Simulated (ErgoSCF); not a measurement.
**BeH2O2 (Be(OH)2), step by step**

Wanted: a single-point energy (HF/STO-3G), then the energy (HF/cc-pVDZ), then the energy (HF/cc-pVTZ) of BeH2O2 (Be(OH)2). 

The results are computed with ErgoSCF 3.8.

### Step 1. The system as given

BeH2O2 has 5 atoms, charge 0, and is taken as a singlet. SMILES: `[OH][Be][OH]`. The shape comes from GFN2-xTB, which is rough for such elements, and wasn't checked as a minimum.

Bond lengths: Be1–O2 1.385 Å, Be1–O4 1.384 Å, O2–H3 0.939 Å, O4–H5 0.939 Å. Angles: O2–Be1–O4 179.6°, Be1–O2–H3 178.5°, Be1–O4–H5 178.3°.

### Step 2. A single-point energy at HF/STO-3G (run 1)

The input, ergo.in:

```
# single point, BeH2O2
set_nthreads(1)
molecule_inline
Be     0.00481880    -0.00888171     0.00309915
O     -0.33572874     0.77206651     2.47767661
H     -0.58607966     1.34168665     4.13995530
O      0.35092214    -0.80468318    -2.46488317
H      0.56606746    -1.30018827    -4.15584790
EOF
basis = "STO-3G"
scf.output_mulliken_pop = 1
tmpdir = "."
scf.max_number_of_iterations = 70
scf.use_diagonalization = 1
spin_polarization = 0
run "HF"
```

The basis set STO-3G is read from a file made from the Basis Set Exchange's data (not shown).

The run is started by

```bash
ergo ergo.in
```

What it wrote, shortened:

```text
[...]
INSC SCF_general constructor, number of basis functions: 17
[...]
INSC Energy   1 =       -132.33799182803
[...]
INDE E_LUMO =          0.37598555920
[...]
INSC Energy  10 =       -163.37344905760  ( diff     -0.000000000004519 )
[...]
RESC CONVERGED after  10 iterations.
RESC FINAL ENERGY:       -163.37344905760
[...]
INSC SCF: dipole_moment_x [atomic units] =      -0.01172990
INSC SCF: dipole_moment_y [atomic units] =       0.02566884
INSC SCF: dipole_moment_z [atomic units] =      -0.01085844
[...]
```

It took 0.46 s on 1 thread of AMD EPYC 9B45 (Zen 5), shared host.

### Step 3. The energy at HF/cc-pVDZ (run 2)

ergo.in, as its differences from that of step 2:

```diff
@@ -9,3 +9,3 @@
 EOF
-basis = "STO-3G"
+basis = "cc-pVDZ"
 scf.output_mulliken_pop = 1
```

The basis set cc-pVDZ is read from a file made from the Basis Set Exchange's data (not shown).

The run is started by

```bash
ergo ergo.in
```

What it wrote, shortened:

```text
[...]
INSC SCF_general constructor, number of basis functions: 52
[...]
INSC Energy   1 =        -62.78602573584
[...]
INDE E_LUMO =          0.13021118380
[...]
INSC Energy  13 =       -165.65000205289  ( diff     -0.000000000002075 )
[...]
RESC CONVERGED after  13 iterations.
RESC FINAL ENERGY:       -165.65000205289
[...]
INSC SCF: dipole_moment_x [atomic units] =      -0.01607551
INSC SCF: dipole_moment_y [atomic units] =       0.03534959
INSC SCF: dipole_moment_z [atomic units] =      -0.01466988
[...]
```

It took 6 s on 1 thread of AMD EPYC 9B45 (Zen 5), shared host.

### Step 4. The energy at HF/cc-pVTZ (run 3)

ergo.in, as its differences from that of step 3:

```diff
@@ -9,3 +9,3 @@
 EOF
-basis = "cc-pVDZ"
+basis = "cc-pVTZ"
 scf.output_mulliken_pop = 1
```

The basis set cc-pVTZ is read from a file made from the Basis Set Exchange's data (not shown).

The run is started by

```bash
ergo ergo.in
```

What it wrote, shortened:

```text
[...]
INSC SCF_general constructor, number of basis functions: 118
[...]
INSC Energy   1 =        -27.28757568908
[...]
INDE E_LUMO =          0.08877002671
[...]
INSC Energy  12 =       -165.71572702844  ( diff     -0.000000000015859 )
[...]
RESC CONVERGED after  12 iterations.
RESC FINAL ENERGY:       -165.71572702844
[...]
INSC SCF: dipole_moment_x [atomic units] =      -0.01568445
INSC SCF: dipole_moment_y [atomic units] =       0.03453632
INSC SCF: dipole_moment_z [atomic units] =      -0.01441492
[...]
```

Wall time 87 s (1 thread of AMD EPYC 9B45 (Zen 5), shared host).

### Step 5. Summary of results

```
                        quantity          value
  run 1, HF/STO-3G: total energy  -163.37345 Eh
 run 1, HF/STO-3G: dipole moment         0.08 D
 run 2, HF/cc-pVDZ: total energy  -165.65000 Eh
run 2, HF/cc-pVDZ: dipole moment         0.11 D
 run 3, HF/cc-pVTZ: total energy  -165.71573 Eh
run 3, HF/cc-pVTZ: dipole moment         0.10 D
```

In words: Mulliken charges (run 3, HF/cc-pVTZ) run from -0.48 on O2 to +0.46 on Be1.
